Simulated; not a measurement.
# Hf(OH)4 (HfH₄O₄): geometry optimisation

The task: find the minimum of Hf(OH)4 (HfH₄O₄) nearest to the start.

Computed with an electronic-structure code. Level: RKS BHLYP-D4/def2-SVP.

## 1. The starting structure

9 atoms, charge 0, spin multiplicity 1.

Atoms are counted from 1 here; the program's logs count them from 0.

Bond lengths: Hf1–O2 1.943 Å, Hf1–O4 1.943 Å, Hf1–O6 1.943 Å, Hf1–O8 1.943 Å, O2–H3 0.964 Å, O4–H5 0.964 Å, O6–H7 0.964 Å, O8–H9 0.964 Å. Angles: O2–Hf1–O4 109.5°, O2–Hf1–O6 109.5°, O2–Hf1–O8 109.5°, O4–Hf1–O6 109.5°, O4–Hf1–O8 109.5°, O6–Hf1–O8 109.5°, Hf1–O2–H3 169.7°, Hf1–O4–H5 169.8°, Hf1–O6–H7 169.8°, Hf1–O8–H9 169.8°.

Coordinates:

```
atom    x (Å)    y (Å)    z (Å)
 Hf1   0.0001  -0.0001   0.0000
  O2  -0.3701   0.1331   1.9025
  H3  -0.6897   0.2934   2.7973
  O4   1.9073   0.2091  -0.3047
  H5   2.8551   0.3825  -0.2995
  O6  -0.9640   1.3959  -0.9467
  H7  -1.4754   1.9660  -1.5314
  O8  -0.5730  -1.7384  -0.6511
  H9  -0.6905  -2.6414  -0.9662
```

## 2. Relaxation

input.yaml reads:

```yaml
crystal:
  periodic: [false, false, false]
  atoms:
    - { symbol: Hf, position_ang: [7.1e-05, -7.0e-05, -1.7e-05] }
    - { symbol: O, position_ang: [-0.370054, 0.133092, 1.902474] }
    - { symbol: H, position_ang: [-0.689662, 0.293424, 2.79726] }
    - { symbol: O, position_ang: [1.907297, 0.209066, -0.304722] }
    - { symbol: H, position_ang: [2.855131, 0.38245, -0.299485] }
    - { symbol: O, position_ang: [-0.963953, 1.395872, -0.946738] }
    - { symbol: H, position_ang: [-1.475399, 1.966004, -1.531429] }
    - { symbol: O, position_ang: [-0.572958, -1.738417, -0.651112] }
    - { symbol: H, position_ang: [-0.690482, -2.64141, -0.96623] }
basis:
  gaussian: { orbitals: def2-SVP }
hamiltonian:
  xc: { name: BHLYP }
  dispersion: d4
output:
  forces: true
relax:
  f_tol: 0.003
  max_steps: 120
```

Command:

```sh
$ dft run input.yaml --threads 1 --pin off --max-ram 2560MiB --backend cpu --events-out ev --progress --plain --runs-dir out
```

Output:

```text
Warning: RAYON_NUM_THREADS=1 ignored (pool sized by the plan → 1); use --threads N
The last accepted step is kept in <dir> (removed where the run ends without a failure and the disk answers)
Engine: dft, aarch64-unknown-linux-gnu
Functional definition: BHLYP
  parameter a = 0.5
  exchange = (1 - a)*b88_x + a*exact_x
  correlation = lyp_c
1113 factors; integrals over basis functions are off by at most 2.7e-4 eV
mean field evaluation 1: about -9539.1612 eV, gradient 9.1e1 eV
mean field evaluation 2: about -9527.4620 eV, gradient 1.2e2 eV
mean field evaluation 4: about -9553.5664 eV, gradient 1.5e0 eV
mean field evaluation 8: about -9553.6599 eV, gradient 9.0e-3 eV
mean field -9553.65985787 eV, -351.0905240737 hartree, gradient 3.0e-5 eV, S^2 0.000000; 0 other end points of the search recorded, 0 dependent functions left out
the calculation of the forces begins
reference -9553.66007837 eV, -351.0905321769 hartree; 24, 24 occupied and 84, 84 virtual orbitals, 1113 factors
relax step   1: F+E_penalty+E_count = -9553.85709902 eV  Δ(F+E_penalty+E_count) = +0.000e0 eV  max|allowed force component| = 9.902e-1 eV/Å  Δτ_max = 0.0000 Å  (25 SCF iters, accepted)
these checks for a lower state are left out or cut short: starts, cluster_reference, orbital_swaps, neighbouring_geometries, increment
1113 factors; integrals over basis functions are off by at most 2.6e-4 eV
mean field evaluation 16: about -9553.5967 eV, gradient 1.8e1 eV
mean field -9553.69922265 eV, -351.0919707026 hartree, gradient 2.0e-5 eV, S^2 0.000000; 0 other end points of the search recorded, 0 dependent functions left out
the calculation of the forces begins
reference -9553.69944308 eV, -351.0919788030 hartree; 24, 24 occupied and 84, 84 virtual orbitals, 1113 factors
relax step   2: F+E_penalty+E_count = -9553.89853339 eV  Δ(F+E_penalty+E_count) = -4.143e-2 eV  max|allowed force component| = 2.506e-1 eV/Å  Δτ_max = 0.0266 Å  (30 SCF iters, accepted)
these checks for a lower state are left out or cut short: starts, cluster_reference, orbital_swaps, neighbouring_geometries, increment
1113 factors; integrals over basis functions are off by at most 2.6e-4 eV
mean field -9553.70151109 eV, -351.0920548010 hartree, gradient 2.1e-5 eV, S^2 0.000000; 0 other end points of the search recorded, 0 dependent functions left out
the calculation of the forces begins
reference -9553.70173154 eV, -351.0920629026 hartree; 24, 24 occupied and 84, 84 virtual orbitals, 1113 factors
relax step   3: F+E_penalty+E_count = -9553.90066310 eV  Δ(F+E_penalty+E_count) = -2.130e-3 eV  max|allowed force component| = 4.199e-2 eV/Å  Δτ_max = 0.0039 Å  (32 SCF iters, accepted)
these checks for a lower state are left out or cut short: starts, cluster_reference, orbital_swaps, neighbouring_geometries, increment
1113 factors; integrals over basis functions are off by at most 2.5e-4 eV
mean field evaluation 32: about -9553.7071 eV, gradient 6.8e-1 eV
mean field -9553.70958644 eV, -351.0923515648 hartree, gradient 2.0e-5 eV, S^2 0.000000; 0 other end points of the search recorded, 0 dependent functions left out
the calculation of the forces begins
reference -9553.70980763 eV, -351.0923596932 hartree; 24, 24 occupied and 84, 84 virtual orbitals, 1113 factors
relax step   4: F+E_penalty+E_count = -9553.90881974 eV  Δ(F+E_penalty+E_count) = -8.157e-3 eV  max|allowed force component| = 6.727e-3 eV/Å  Δτ_max = 0.0609 Å  (29 SCF iters, accepted)
these checks for a lower state are left out or cut short: starts, cluster_reference, orbital_swaps, neighbouring_geometries, increment
1113 factors; integrals over basis functions are off by at most 2.5e-4 eV
mean field -9553.70958717 eV, -351.0923515915 hartree, gradient 7.8e-6 eV, S^2 0.000000; 0 other end points of the search recorded, 0 dependent functions left out
the calculation of the forces begins
reference -9553.70980836 eV, -351.0923597202 hartree; 24, 24 occupied and 84, 84 virtual orbitals, 1113 factors
relax step   5: F+E_penalty+E_count = -9553.90882651 eV  Δ(F+E_penalty+E_count) = -6.765e-6 eV  max|allowed force component| = 7.551e-3 eV/Å  Δτ_max = 0.0007 Å  (25 SCF iters, accepted)
these checks for a lower state are left out or cut short: starts, cluster_reference, orbital_swaps, neighbouring_geometries, increment
1113 factors; integrals over basis functions are off by at most 2.5e-4 eV
mean field -9553.70954078 eV, -351.0923498866 hartree, gradient 2.1e-5 eV, S^2 0.000000; 0 other end points of the search recorded, 0 dependent functions left out
the calculation of the forces begins
reference -9553.70976220 eV, -351.0923580239 hartree; 24, 24 occupied and 84, 84 virtual orbitals, 1113 factors
relax step   6: F+E_penalty+E_count = -9553.90872668 eV  Δ(F+E_penalty+E_count) = +9.983e-5 eV  max|allowed force component| = 7.959e-2 eV/Å  Δτ_max = 0.0196 Å  (31 SCF iters, rejected (line search))
these checks for a lower state are left out or cut short: starts, cluster_reference, orbital_swaps, neighbouring_geometries, increment
1113 factors; integrals over basis functions are off by at most 2.5e-4 eV
mean field -9553.70981402 eV, -351.0923599283 hartree, gradient 2.1e-5 eV, S^2 0.000000; 0 other end points of the search recorded, 0 dependent functions left out
the calculation of the forces begins
reference -9553.71003533 eV, -351.0923680611 hartree; 24, 24 occupied and 84, 84 virtual orbitals, 1113 factors
relax step   7: F+E_penalty+E_count = -9553.90903573 eV  Δ(F+E_penalty+E_count) = -2.092e-4 eV  max|allowed force component| = 1.567e-3 eV/Å  Δτ_max = 0.0094 Å  (31 SCF iters, accepted)
1113 factors; integrals over basis functions are off by at most 2.5e-4 eV
mean field evaluation 64: about -9553.7093 eV, gradient 4.9e-1 eV
mean field -9553.70981402 eV, -351.0923599283 hartree, gradient 2.1e-5 eV, S^2 0.000000; 1 other end points of the search recorded, 0 dependent functions left out
the calculation of the forces begins
reference -9553.71003533 eV, -351.0923680611 hartree; 24, 24 occupied and 84, 84 virtual orbitals, 1113 factors
Total energy: -9553.90925703 eV, -351.0996893237 hartree
Atom 0 at     0.000062     0.000051    -0.000055 Å, force    -0.000021    -0.000191     0.000045 eV/Å
Atom 1 at    -0.435692     0.159865     1.875427 Å, force    -0.000508     0.000117    -0.001567 eV/Å
Atom 2 at    -0.651530     0.241066     2.792330 Å, force     0.000308    -0.000767     0.000165 eV/Å
Atom 3 at     1.900052     0.252608    -0.243236 Å, force    -0.001420     0.000259     0.000810 eV/Å
Atom 4 at     2.830268     0.376549    -0.358233 Å, force    -0.000027     0.000219    -0.000849 eV/Å
Atom 5 at    -0.962233     1.343371    -1.001220 Å, force     0.000753    -0.001567     0.000147 eV/Å
Atom 6 at    -1.435039     1.997819    -1.493189 Å, force     0.000440     0.000814     0.000063 eV/Å
Atom 7 at    -0.502045    -1.755680    -0.631073 Å, force     0.001175     0.000897     0.000720 eV/Å
Atom 8 at    -0.743850    -2.615637    -0.940750 Å, force    -0.000701     0.000218     0.000466 eV/Å
Dipole moment:    -0.000029    -0.000120     0.000056 e Å
```

Run time: 48 s. Hardware: 1 thread of Arm Neoverse V1, shared host; peak memory 0.23 GiB.

The steps of the relaxation:

```csv
step,energy from step 1 (eV),largest force component (eV/Å)
1,0.0000,0.9902
2,-0.0414,0.2506
3,-0.0436,0.0420
4,-0.0517,0.0067
5,-0.0517,0.0076
6,-0.0516,0.0796
7,-0.0519,0.0016
```

Bond lengths before and after, largest changes first:

```
  bond  before (Å)  after (Å)  change (Å)
 O8–H9       0.964      0.945      -0.018
 O6–H7       0.964      0.945      -0.018
 O2–H3       0.964      0.945      -0.018
 O4–H5       0.964      0.945      -0.018
Hf1–O6       1.943      1.932      -0.011
Hf1–O2       1.943      1.932      -0.011
Hf1–O8       1.943      1.932      -0.011
Hf1–O4       1.943      1.932      -0.011
```

## 3. Summary of results

| quantity | value |
| --- | --- |
| energy gained | 0.0519 eV |
| root mean square move | 0.066 Å |
| dipole moment | 0.00 D |

In words: Bond lengths: Hf1–O2 1.932 Å, Hf1–O4 1.932 Å, Hf1–O6 1.932 Å, Hf1–O8 1.932 Å, O2–H3 0.945 Å, O4–H5 0.945 Å, O6–H7 0.945 Å, O8–H9 0.945 Å. Angles: O2–Hf1–O4 109.5°, O2–Hf1–O6 109.5°, O2–Hf1–O8 109.5°, O4–Hf1–O6 109.5°, O4–Hf1–O8 109.5°, O6–Hf1–O8 109.5°, Hf1–O2–H3 179.8°, Hf1–O4–H5 179.8°, Hf1–O6–H7 179.8°, Hf1–O8–H9 179.8°. No frequencies were computed here.
